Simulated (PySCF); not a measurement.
# C7H14 (trans-1,2-dimethylcyclopentane): levels of theory compared

Wanted: a comparison of 5 runs (B3LYP/def2-SVP, BHLYP/def2-SVP, M06-L/def2-SVP, PBE0/def2-SVP, r2SCAN/def2-SVP) of C7H14 (trans-1,2-dimethylcyclopentane). 

The calculation is run with PySCF 2.14.0.

### Step 1. The molecule

The species is C7H14 (21 atoms), meant as a singlet with charge 0. Geometry: relaxed at PBE0-D4/def2-TZVP. This is one conformer, not always the lowest.

Some bond lengths: C1–C2 1.515 Å, C2–C3 1.528 Å, C3–C4 1.539 Å, C4–C5 1.540 Å, C2–C6 1.530 Å, C5–C6 1.528 Å, C6–C7 1.515 Å, C1–H8 1.093 Å, C1–H9 1.093 Å, C1–H10 1.095 Å, C2–H11 1.100 Å, C3–H12 1.092 Å, C3–H13 1.096 Å, C4–H14 1.092 Å, C4–H15 1.092 Å, C5–H16 1.092 Å. Some angles: C1–C2–C3 114.1°, C1–C2–C6 115.1°, C3–C2–C6 102.7°, C2–C3–C4 105.6°, C3–C4–C5 105.6°, C4–C5–C6 105.7°, C2–C6–C5 102.8°, C2–C6–C7 115.1°, C5–C6–C7 114.0°, C1–C2–H11 108.9°.

### Step 2. A single-point energy at B3LYP/def2-SVP (run 1)

job.py reads:

```python
from pyscf import gto, dft

system = gto.M(
    atom='''
C        1.194340      -1.683100      -0.608430
C        0.040790      -0.730310      -0.372870
C       -0.350410       0.089680      -1.600900
C       -1.135130       1.297560      -1.058530
C       -0.860970       1.321800       0.456780
C        0.293770       0.346740       0.683790
C        0.401320      -0.160840       2.106770
H        0.962690      -2.399800      -1.400720
H        1.439410      -2.255030       0.290000
H        2.091390      -1.133040      -0.910960
H       -0.836190      -1.307750      -0.044210
H       -0.915500      -0.493170      -2.331990
H        0.563350       0.425190      -2.103990
H       -0.812350       2.222840      -1.540240
H       -2.204210       1.201400      -1.259460
H       -0.642090       2.323240       0.834530
H       -1.737660       0.963040       1.007260
H        1.234370       0.849660       0.414050
H       -0.511490      -0.692200       2.395230
H        0.542380       0.661830       2.812730
H        1.242210      -0.847730       2.231130
''',
    charge=0,
    spin=0,
    basis='def2-svp',
    verbose=4,
    max_memory=1860,
)

calc0 = dft.RKS(system, xc='b3lyp')
calc0.conv_tol = 1e-10
calc0.grids.level = 5
calc0.kernel()
if not calc0.converged:
    calc0 = calc0.newton().run(calc0.mo_coeff, calc0.mo_occ)

energy = calc0.e_tot
print('E = %.10f Eh' % energy)
```

Run with:

```console
$ OMP_NUM_THREADS=1 python job.py
```

Output:

```text
PySCF version 2.14.0

[... 89 lines left out ...]
converged SCF energy = -274.987895274922
E = -274.9878952749 Eh
```

It took 86 s on 1 thread of Intel Xeon at 2.70GHz, shared host; peak memory 1.4 GiB.

### Step 3. The energy at BHLYP/def2-SVP (run 2)

job.py reads:

```python
from pyscf import gto, dft

molecule = gto.M(
    atom='''
C      2.256975    -3.180598    -1.149766
C      0.077082    -1.380086    -0.704622
C     -0.662179     0.169471    -3.025263
C     -2.145085     2.452033    -2.000332
C     -1.626998     2.497840     0.863189
C      0.555145     0.655244     1.292176
C      0.758385    -0.303944     3.981218
H      1.819220    -4.534965    -2.646977
H      2.720091    -4.261389     0.548021
H      3.952154    -2.141135    -1.721465
H     -1.580170    -2.471289    -0.083545
H     -1.730044    -0.931956    -4.406822
H      1.064577     0.803493    -3.975965
H     -1.535119     4.200559    -2.910632
H     -4.165353     2.270317    -2.380034
H     -1.213374     4.390287     1.577033
H     -3.283701     1.819882     1.903446
H      2.332621     1.605625     0.782441
H     -0.966576    -1.308068     4.526329
H      1.024950     1.250677     5.315289
H      2.347437    -1.601978     4.216225
''',
    verbose=4,
    unit='bohr',
    max_memory=1860,
    basis='def2-svp',
)

calc0 = dft.RKS(molecule)
calc0.xc = 'bhandhlyp'
calc0.conv_tol = 1e-10
calc0.grids.level = 5
calc0.kernel()
if not calc0.converged:
    calc0 = calc0.newton().run(calc0.mo_coeff, calc0.mo_occ)

e_tot = calc0.e_tot
print('E(%s) = %.9f' % ('BHLYP', e_tot))
```

Run with:

```console
$ OMP_NUM_THREADS=1 python job.py
```

Output:

```text
PySCF version 2.14.0

[... 87 lines left out ...]
converged SCF energy = -274.804922361876
E(BHLYP) = -274.804922362
```

It took 74 s on 1 thread of Intel Xeon at 2.70GHz, shared host; peak memory 1.4 GiB.

Runs 3 to 4 aren't shown in full; the table further down has their settings and results.

### Step 4. A single-point energy at r2SCAN/def2-SVP (run 5)

start.xyz reads:

```xyz
21

C      1.194340    -1.683100    -0.608430
C      0.040790    -0.730310    -0.372870
C     -0.350410     0.089680    -1.600900
C     -1.135130     1.297560    -1.058530
C     -0.860970     1.321800     0.456780
C      0.293770     0.346740     0.683790
C      0.401320    -0.160840     2.106770
H      0.962690    -2.399800    -1.400720
H      1.439410    -2.255030     0.290000
H      2.091390    -1.133040    -0.910960
H     -0.836190    -1.307750    -0.044210
H     -0.915500    -0.493170    -2.331990
H      0.563350     0.425190    -2.103990
H     -0.812350     2.222840    -1.540240
H     -2.204210     1.201400    -1.259460
H     -0.642090     2.323240     0.834530
H     -1.737660     0.963040     1.007260
H      1.234370     0.849660     0.414050
H     -0.511490    -0.692200     2.395230
H      0.542380     0.661830     2.812730
H      1.242210    -0.847730     2.231130
```

input.py reads:

```python
from pyscf import gto, dft

mol = gto.M(
    atom='start.xyz',
    basis='def2-svp',
    max_memory=1860,
    verbose=3,
    spin=0,
)

myscf = dft.RKS(mol, xc='r2scan')
myscf.conv_tol = 1e-10
myscf.grids.level = 5
myscf.kernel()
if not myscf.converged:
    myscf = myscf.newton().run(myscf.mo_coeff, myscf.mo_occ)

etot = myscf.e_tot
print('Final energy', etot)
```

Run with:

```console
$ OMP_NUM_THREADS=1 python input.py
```

Output:

```text
converged SCF energy = -274.806256443759
Final energy -274.8062564437589
```

Run time: 2.5 min. Hardware: 1 thread of Intel Xeon at 2.70GHz, shared host; peak memory 1.5 GiB.

### Step 5. All runs side by side

```csv
run,level,energy (Eh),dipole moment (D),HOMO energy (eV),LUMO energy (eV),wall time
1,B3LYP/def2-SVP,-274.987895,0.02,-8.24,1.43,86 s
2,BHLYP/def2-SVP,-274.804922,0.03,-9.75,2.47,74 s
3,M06-L/def2-SVP,-274.946404,0.03,-7.35,1.78,2.6 min
4,PBE0/def2-SVP,-274.653221,0.03,-8.46,1.76,96 s
5,r2SCAN/def2-SVP,-274.806256,0.04,-7.38,1.52,2.5 min
```

### Step 6. Outcome

| quantity | value |
| --- | --- |
| run 5: total energy | -274.80626 Eh |
| run 5: dipole moment | 0.04 D |
| run 5: HOMO energy | -7.38 eV |
| run 5: LUMO energy | 1.52 eV |
| run 5: HOMO–LUMO gap | 8.90 eV |

**Reading.** The HOMO–LUMO gap runs from 8.90 eV (r2SCAN/def2-SVP) to 12.22 eV (BHLYP/def2-SVP). Totals of different functionals can't be ranked against each other. All runs together took 9.4 min, the longest 2.6 min.
